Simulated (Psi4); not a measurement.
**PBE0/def2-TZVP run of GeClF (SMILES [F][Ge][Cl])**

Aim: the vertical ionisation energy of GeClF at PBE0/def2-TZVP, from 2 runs. 

The calculation is run with Psi4 1.11.

## Step 1: Starting point

GeClF has 3 atoms, charge 0, and is taken as a singlet. SMILES: `[F][Ge][Cl]`. Geometry: relaxed at PBE0-D4/def2-TZVP.

Bond lengths: F1–Ge2 1.748 Å, Ge2–Cl3 2.180 Å. Angles: F1–Ge2–Cl3 98.3°.

## Step 2: A single-point energy at PBE0/def2-TZVP

job.dat reads:

```
memory 2200 mb

molecule geom {
  0 1
  F      0.20862576     2.68095445     0.38966153
  Ge    -1.44148309     0.06727425    -0.77535463
  Cl     1.21244828    -2.87068296     0.36093769
  units au
  symmetry c1
  no_reorient
  no_com
}

set basis def2-TZVP
set puream true
set e_convergence 1e-09
set d_convergence 1e-08
set scf_type pk
set dft_radial_points 99
set dft_spherical_points 590

e_tot, wfn = energy('pbe0', return_wfn=True)
oeprop(wfn, 'MULLIKEN_CHARGES', 'WIBERG_LOWDIN_INDICES', 'LOWDIN_CHARGES', title='PBE0')
```

On the command line:

```
$ psi4 job.dat job.out -n 1
```

job.out:

```text
[...]
  Running in c1 symmetry.
[...]
  Nuclear repulsion =  246.377351970160703
[...]
  Multiplicity = 1
[...]
  Nalpha       = 29
  Nbeta        = 29
[...]
    Number of basis functions: 116
[...]
   @RKS iter   1: -2635.31492842166926   -2.29894e+00   2.56112e-02 ADIIS/DIIS
[...]
   @RKS iter  12: -2636.68094814710867   -7.27596e-12   6.33877e-09 DIIS
[...]
    Orbital Energies [Eh]
    ---------------------
    Doubly Occupied:
       1A   -399.163207     2A   -101.700346     3A    -49.976328
       4A    -44.458652     5A    -44.456742     6A    -44.455802
       7A    -24.752115     8A     -9.527172     9A     -7.257902
      10A     -7.255215    11A     -7.253741    12A     -6.344553
      13A     -4.502770    14A     -4.497377    15A     -4.494149
      16A     -1.306012    17A     -1.296042    18A     -1.295823
      19A     -1.293252    20A     -1.288828    21A     -1.179923
      22A     -0.841879    23A     -0.557648    24A     -0.448081
      25A     -0.439437    26A     -0.429631    27A     -0.353316
      28A     -0.345473    29A     -0.310092
[...]
  @RKS Final Energy: -2636.68094814710867
   => Energetics <=
    Nuclear Repulsion Energy =            246.3773519701607029
    One-Electron Energy =               -4160.9896437968209284
    Two-Electron Energy =                1366.4789093484698697
    DFT Exchange-Correlation Energy =     -88.5475656689185229
    Empirical Dispersion Energy =           0.0000000000000000
    VV10 Nonlocal Energy =                  0.0000000000000000
    Total Energy =                      -2636.6809481471091203
[...]
 Multipole Moments:
 ------------------------------------------------------------------------------------
     Multipole            Electronic (a.u.)      Nuclear  (a.u.)        Total (a.u.)
 ------------------------------------------------------------------------------------
 L = 1.  Multiply by 2.5417464519 to convert [e a0] to [Debye]
 Dipole X            :         22.8650363          -23.6382063           -0.7731700
 Dipole Y            :         22.4456252          -22.5202443           -0.0746191
 Dipole Z            :         14.7413304          -15.1684537           -0.4271233
 Magnitude           :                                                    0.8864503
[...]
  Mulliken Charges: (a.u.)
   Center  Symbol    Alpha    Beta     Spin     Total
       1     F     4.67991  4.67991  0.00000 -0.35981
       2    GE    15.66358 15.66358  0.00000  0.67284
       3    CL     8.65651  8.65651  0.00000 -0.31303
   Total alpha = 29.00000, Total beta = 29.00000, Total charge =  0.00000
  Lowdin Charges: (a.u.)
   Center  Symbol    Alpha    Beta     Spin     Total
       1     F     4.59046  4.59046  0.00000 -0.18091
       2    GE    15.93238 15.93238  0.00000  0.13524
       3    CL     8.47716  8.47716  0.00000  0.04567
[...]
```

Run time: 13 s. Hardware: 1 thread of Intel Xeon Platinum 8488C (Sapphire Rapids), shared host; peak memory 0.72 GiB.

## Step 3: The doublet cation

job.py reads:

```python
import psi4

psi4.set_memory(2200000000)
psi4.set_num_threads(1)
psi4.set_output_file('clfge.out', False)

molecule = psi4.geometry("""
1 2
F      0.110400     1.418700     0.206200
Ge    -0.762800     0.035600    -0.410300
Cl     0.641600    -1.519100     0.191000
symmetry c1
no_reorient
no_com
""")

options = {'reference': 'uks', 'puream': True, 'e_convergence': 1e-09, 'd_convergence': 1e-08, 'scf_type': 'pk', 'dft_radial_points': 99, 'dft_spherical_points': 590, 'maxiter': 100}
psi4.set_options(options)

energy_value, wavefunction = psi4.energy('pbe0/def2-TZVP', molecule=molecule, return_wfn=True)
psi4.oeprop(wavefunction, 'QUADRUPOLE', 'DIPOLE', 'MULLIKEN_CHARGES', title='PBE0')
print('E =', round(energy_value, 9))
```

On the command line:

```
$ python job.py
```

clfge.out, cut to the lines that bear on the results:

```text
[...]
  Running in c1 symmetry.
[...]
  Nuclear repulsion =  246.377351934708969
[...]
  Multiplicity = 2
[...]
  Nalpha       = 29
  Nbeta        = 28
[...]
    Number of basis functions: 116
[...]
   @UKS iter   1: -2634.79913036605785   -1.78315e+00   2.57799e-02 DIIS/ADIIS
[...]
   @UKS iter  17: -2636.28368627535110   -2.27374e-11   9.97407e-09 DIIS
[...]
   @S^2 Observed:                7.595398416E-01
[...]
  @UKS Final Energy: -2636.28368627535110
   => Energetics <=
    Nuclear Repulsion Energy =            246.3773519347089689
    One-Electron Energy =               -4144.3819280635962059
    Two-Electron Energy =                1350.0087024587082851
    DFT Exchange-Correlation Energy =     -88.2878126051721210
    Empirical Dispersion Energy =           0.0000000000000000
    VV10 Nonlocal Energy =                  0.0000000000000000
    Total Energy =                      -2636.2836862753511014
  UHF NO Occupations:
  HONO-2 :   27  A 1.9993576
  HONO-1 :   28  A 1.9963410
[...]
 Multipole Moments:
 ------------------------------------------------------------------------------------
     Multipole            Electronic (a.u.)      Nuclear  (a.u.)        Total (a.u.)
 ------------------------------------------------------------------------------------
 L = 1.  Multiply by 2.5417464519 to convert [e a0] to [Debye]
 Dipole X            :         22.2695848          -23.6382062           -1.3686213
 Dipole Y            :         21.7579887          -22.5202442           -0.7622555
 Dipole Z            :         14.3469667          -15.1684537           -0.8214870
 Magnitude           :                                                    1.7688976
 L = 2.  Multiply by 1.3450342976 to convert [e a0^2] to [Debye ang]
 Quadrupole XX       :       -109.6128324           91.8741984          -17.7386340
 Quadrupole XY       :         55.2269671          -57.2387732           -2.0118061
[...]
  Mulliken Charges: (a.u.)
   Center  Symbol    Alpha    Beta     Spin     Total
       1     F     4.66744  4.54259  0.12485 -0.21003
       2    GE    15.66896 15.19682  0.47215  1.13422
       3    CL     8.66360  8.26060  0.40300  0.07581
   Total alpha = 29.00000, Total beta = 28.00000, Total charge =  1.00000
```

Standard output:

```text
E = -2636.283686275
```

Run time: 21 s. Hardware: 1 thread of Intel Xeon Platinum 8488C (Sapphire Rapids), shared host; peak memory 0.72 GiB.

## Step 4: What came out

At PBE0/def2-TZVP:

| quantity | value |
| --- | --- |
| singlet GeClF: total energy | -2636.68095 Eh |
| singlet GeClF: dipole moment | 2.25 D |
| singlet GeClF: HOMO energy | -8.44 eV |
| singlet GeClF: LUMO energy | -2.85 eV |
| singlet GeClF: HOMO–LUMO gap | 5.59 eV |
| doublet cation: total energy | -2636.28369 Eh |
| doublet cation: HOMO energy (highest over α and β) | -16.12 eV |
| doublet cation: LUMO energy (lowest over α and β) | -13.17 eV |
| doublet cation: ⟨S²⟩ | 0.760 |
| vertical ionisation energy (to the doublet cation) | 10.810 eV |

What this shows: The vertical ionisation energy comes to 10.81 eV (249 kcal/mol). The negative HOMO energy of the first species, 8.44 eV, lies 2.37 eV below that difference. With no_com the log's rotational constants are taken about the origin, not the centre of mass, so they aren't the molecule's. Mulliken charges (singlet GeClF) run from -0.36 on F1 to +0.67 on Ge2; they depend strongly on the basis. Mulliken charges (doublet cation) run from -0.21 on F1 to +1.13 on Ge2; they depend strongly on the basis.
